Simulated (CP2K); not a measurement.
**PBE0/TZV2P-MOLOPT-PBE0-GTH (core potential) run of InH3 (SMILES [InH3])**

Aim: the vertical ionisation energy of InH3 at PBE0/TZV2P-MOLOPT-PBE0-GTH (core potential), from 2 runs. 

The calculation is run with CP2K 2026.2.

1 further run of the same task is left out (set aside as unsound or not needed). Runs told in other sessions of the task aren't counted.

### Step 1. The system as given

InH3: 4 atoms, total charge 0, spin state singlet. As SMILES, `[InH3]`. Geometry: relaxed at PBE0-D4/def2-TZVP.

Bond lengths: In1–H2 1.724 Å, In1–H3 1.724 Å, In1–H4 1.724 Å. Angles: H2–In1–H3 120.0°, H2–In1–H4 120.0°, H3–In1–H4 120.0°.

### Step 2. The energy at PBE0/TZV2P-MOLOPT-PBE0-GTH (core potential)

File calc.inp:

```
&GLOBAL
  PROJECT_NAME calc
  RUN_TYPE ENERGY
  PRINT_LEVEL MEDIUM
&END GLOBAL

&FORCE_EVAL
  METHOD QS
  &DFT
    BASIS_SET_FILE_NAME BASIS_MOLOPT_UZH
    BASIS_SET_FILE_NAME BASIS_ADMM_UZH
    POTENTIAL_FILE_NAME POTENTIAL_UZH
    &QS
      METHOD GPW
      EPS_DEFAULT 1.0E-10
    &END QS
    &MGRID
      CUTOFF 400
      REL_CUTOFF 50
      NGRIDS 4
    &END MGRID
    &POISSON
      PERIODIC NONE
      POISSON_SOLVER MULTIPOLE
    &END POISSON
    &SCF
      SCF_GUESS ATOMIC
      EPS_SCF 1.0E-06
      MAX_SCF 30
      &OT
        MINIMIZER DIIS
        PRECONDITIONER FULL_ALL
      &END OT
      &OUTER_SCF
        EPS_SCF 1.0E-06
        MAX_SCF 10
      &END OUTER_SCF
    &END SCF
    &XC
      &XC_FUNCTIONAL
        &PBE
          SCALE_X 0.75
          SCALE_C 1.0
        &END PBE
      &END XC_FUNCTIONAL
      &HF
        FRACTION 0.25
        &SCREENING
          EPS_SCHWARZ 1.0E-09
        &END SCREENING
        &MEMORY
          MAX_MEMORY 1050
        &END MEMORY
      &END HF
    &END XC
    &AUXILIARY_DENSITY_MATRIX_METHOD
      ADMM_TYPE ADMMS
      EXCH_CORRECTION_FUNC PBEX
    &END AUXILIARY_DENSITY_MATRIX_METHOD
    &PRINT
      &MOMENTS
        PERIODIC F
        REFERENCE COM
        MAX_MOMENT 1
      &END MOMENTS
      &MO_CUBES
        NLUMO 3
        NHOMO -1
        WRITE_CUBE F
      &END MO_CUBES
      &HIRSHFELD OFF
      &END HIRSHFELD
    &END PRINT
  &END DFT
  &SUBSYS
    &CELL
      ABC 8.8 10 9
      PERIODIC NONE
    &END CELL
    &COORD
      SCALED T
      In   0.52281818   0.49539000   0.53516667
      H    0.56845455   0.64850000   0.61108889
      H    0.39673864   0.48617000   0.38891111
      H    0.60326136   0.35150000   0.60551111
    &END COORD
    &KIND In
      BASIS_SET ORB TZV2P-MOLOPT-PBE0-GTH-q13
      BASIS_SET AUX_FIT admm-tzp-q13
      POTENTIAL GTH-PBE0-q13
    &END KIND
    &KIND H
      BASIS_SET ORB TZV2P-MOLOPT-PBE0-GTH-q1
      BASIS_SET AUX_FIT admm-tzp-q1
      POTENTIAL GTH-PBE0-q1
    &END KIND
  &END SUBSYS
&END FORCE_EVAL
```

On the command line:

```console
OMP_NUM_THREADS=1 cp2k.psmp -i calc.inp -o calc.out
```

The program printed:

```text
CP2K| version string:                                       CP2K version 2026.2
[...]
 GLOBAL| Method name                                                        CP2K
[...]
 GLOBAL| Run type                                                         ENERGY
[...]
 DFT| Spin restricted Kohn-Sham (RKS) calculation                            RKS
 DFT| Multiplicity                                                             1
[...]
 DFT| Charge                                                                   0
[...]
 FUNCTIONAL| PBE:
 QS| Method:                                                                 GPW
[...]
 QS| Density cutoff [a.u.]:                                                200.0
[...]
 QS| Relative density cutoff [a.u.]:                                        25.0
[...]
                             - Atoms:                                          4
[...]
                             - Spherical basis functions:                     83
[...]
 Number of electrons:                                                         16
[...]
     1 OT DIIS     0.15E+00    2.3     0.12856185       -57.3610677769 -5.74E+01
[...]
    24 OT DIIS     0.15E+00    1.9     0.00000098       -58.5254638577 -1.06E-10
  *** SCF run converged in    24 steps ***
[...]
  Overlap energy of the core charge distribution:               0.00000011981225
  Self energy of the core charge distribution:                -93.83441829328876
  Core Hamiltonian energy:                                     28.96896338702155
  Hartree energy:                                              14.48051093552889
  Exchange-correlation energy:                                 -6.49684038659617
  Hartree-Fock Exchange energy:                                -1.64367962014785
  Total energy:                                               -58.52546385767010
[...]
                     Mulliken Population Analysis
 #  Atom  Element  Kind  Atomic population                           Net charge
       1     In       1         12.792821                              0.207179
       2     H        2          1.069053                             -0.069053
       3     H        2          1.068857                             -0.068857
       4     H        2          1.069269                             -0.069269
 # Total charge                             16.000000                 -0.000000
[...]
  Dipole moment [Debye]
    X= -0.8105563E-02 Y= -0.4625354E-03 Z= -0.8929918E-02  Total=      0.0120689
[...]
 WARNING : did not converge in ot_eigensolver
 number of iterations          299  exceeded maximum
 current gradient / target gradient   1.1973261065797816E-004  /    1.0000000000000001E-005
[...]
 HOMO - LUMO gap [eV] :    6.288514
 ENERGY| Total FORCE_EVAL ( QS ) energy [hartree]            -58.525463857670097
[...]
```

Wall time 47 s (1 thread of Arm Neoverse V2, shared host); peak memory 0.81 GiB.

### Step 3. The doublet cation, same level

File calc.inp:

```
&GLOBAL
   PROJECT_NAME calc
   RUN_TYPE ENERGY
   PRINT_LEVEL MEDIUM
&END GLOBAL
&FORCE_EVAL
   METHOD QS
   &DFT
      BASIS_SET_FILE_NAME BASIS_MOLOPT_UZH
      BASIS_SET_FILE_NAME BASIS_ADMM_UZH
      POTENTIAL_FILE_NAME POTENTIAL_UZH
      CHARGE 1
      MULTIPLICITY 2
      LSD T
      &QS
         METHOD GPW
         EPS_DEFAULT 1.0E-10
      &END QS
      &MGRID
         CUTOFF 400
         REL_CUTOFF 50
         NGRIDS 4
      &END MGRID
      &POISSON
         PERIODIC NONE
         POISSON_SOLVER MULTIPOLE
      &END POISSON
      &SCF
         SCF_GUESS ATOMIC
         EPS_SCF 1.0E-06
         MAX_SCF 60
         ADDED_MOS 3
         &DIAGONALIZATION
            ALGORITHM STANDARD
         &END DIAGONALIZATION
         &MIXING
            METHOD DIRECT_P_MIXING
            ALPHA 0.4
         &END MIXING
      &END SCF
      &XC
         &XC_FUNCTIONAL
            &PBE
               SCALE_X 0.75
               SCALE_C 1.0
            &END PBE
         &END XC_FUNCTIONAL
         &HF
            FRACTION 0.25
            &SCREENING
               EPS_SCHWARZ 1.0E-09
            &END SCREENING
            &MEMORY
               MAX_MEMORY 1050
            &END MEMORY
         &END HF
      &END XC
      &AUXILIARY_DENSITY_MATRIX_METHOD
         ADMM_TYPE ADMMS
         EXCH_CORRECTION_FUNC PBEX
      &END AUXILIARY_DENSITY_MATRIX_METHOD
      &PRINT
         &MOMENTS
            PERIODIC F
            REFERENCE COM
            MAX_MOMENT 1
         &END MOMENTS
         &MO ON
            ENERGIES T
            OCCUPATION_NUMBERS T
            NDIGITS 6
            &EACH
               QS_SCF 0
            &END EACH
            ADD_LAST NUMERIC
         &END MO
         &HIRSHFELD OFF
         &END HIRSHFELD
      &END PRINT
   &END DFT
   &SUBSYS
      &CELL
         ABC 8.8 10 9
         PERIODIC NONE
      &END CELL
      &COORD
         In     0.013900    -0.015100    -0.005100
         H      0.415500     1.516000     0.678200
         H     -1.095600    -0.107300    -1.321400
         H      0.721800    -1.454000     0.628000
      &END COORD
      &TOPOLOGY
         &CENTER_COORDINATES
         &END CENTER_COORDINATES
      &END TOPOLOGY
      &KIND In
         BASIS_SET ORB TZV2P-MOLOPT-PBE0-GTH-q13
         BASIS_SET AUX_FIT admm-tzp-q13
         POTENTIAL GTH-PBE0-q13
      &END KIND
      &KIND H
         BASIS_SET ORB TZV2P-MOLOPT-PBE0-GTH-q1
         BASIS_SET AUX_FIT admm-tzp-q1
         POTENTIAL GTH-PBE0-q1
      &END KIND
   &END SUBSYS
&END FORCE_EVAL
```

On the command line:

```console
OMP_NUM_THREADS=1 cp2k.psmp calc.inp > calc.out
```

The program printed:

```text
CP2K| version string:                                       CP2K version 2026.2
[...]
 GLOBAL| Method name                                                        CP2K
[...]
 GLOBAL| Run type                                                         ENERGY
[...]
 DFT| Spin unrestricted (spin-polarized) Kohn-Sham calculation               UKS
 DFT| Multiplicity                                                             2
[...]
 DFT| Charge                                                                   1
[...]
 FUNCTIONAL| PBE:
 QS| Method:                                                                 GPW
[...]
 QS| Density cutoff [a.u.]:                                                200.0
[...]
 QS| Relative density cutoff [a.u.]:                                        25.0
[...]
                             - Atoms:                                          4
[...]
                             - Spherical basis functions:                     83
[...]
 Number of electrons:                                                          8
[...]
     1 P_Mix/Diag. 0.40E+00    5.2     1.19030553       -56.9534386338 -5.70E+01
[...]
    35 DIIS/Diag.  0.13E-06    4.7     0.00000072       -58.1389222715 -1.61E-12
  *** SCF run converged in    35 steps ***
[...]
  Overlap energy of the core charge distribution:               0.00000011981224
  Self energy of the core charge distribution:                -93.83441829328876
  Core Hamiltonian energy:                                     28.79604536365354
  Hartree energy:                                              14.76796215845236
  Exchange-correlation energy:                                 -6.29007580189364
  Hartree-Fock Exchange energy:                                -1.57843581827718
  Total energy:                                               -58.13892227154145
[...]
  Ideal and single determinant S**2 :                    0.750000       0.761908
[...]
                     Mulliken Population Analysis
 #  Atom  Element  Kind  Atomic population (alpha,beta) Net charge  Spin moment
       1     In       1         6.248723     6.080871     0.670406     0.167852
       2     H        2         0.687108     0.109594     0.203298     0.577514
       3     H        2         0.528091     0.411251     0.060658     0.116840
       4     H        2         0.536078     0.398283     0.065639     0.137795
 # Total charge and spin        8.000000     7.000000     1.000000     1.000000
[...]
  Dipole moment [Debye]
    X=  0.3707187E+00 Y=  0.1300434E+01 Z=  0.6158846E+00  Total=      1.4858918
 ENERGY| Total FORCE_EVAL ( QS ) energy [hartree]            -58.138922271541446
[...]
```

Wall time 2.8 min (1 thread of Arm Neoverse V2, shared host); peak memory 1.1 GiB.

### Step 4. Results

At PBE0/TZV2P-MOLOPT-PBE0-GTH (core potential):

```
                                          quantity         value
                        singlet InH3: total energy  -58.52546 Eh
                       singlet InH3: dipole moment        0.01 D
                         singlet InH3: HOMO energy      -8.16 eV
                         singlet InH3: LUMO energy      -1.87 eV
                       singlet InH3: HOMO–LUMO gap       6.29 eV
                      doublet cation: total energy  -58.13892 Eh
doublet cation: HOMO energy (highest over α and β)     -14.41 eV
 doublet cation: LUMO energy (lowest over α and β)     -12.77 eV
                              doublet cation: ⟨S²⟩         0.762
vertical ionisation energy (to the doublet cation)     10.518 eV
```

What this shows: Removing an electron at fixed nuclei costs 10.52 eV (1015 kJ/mol). The negative HOMO energy of the first species, 8.16 eV, lies 2.36 eV below that difference.
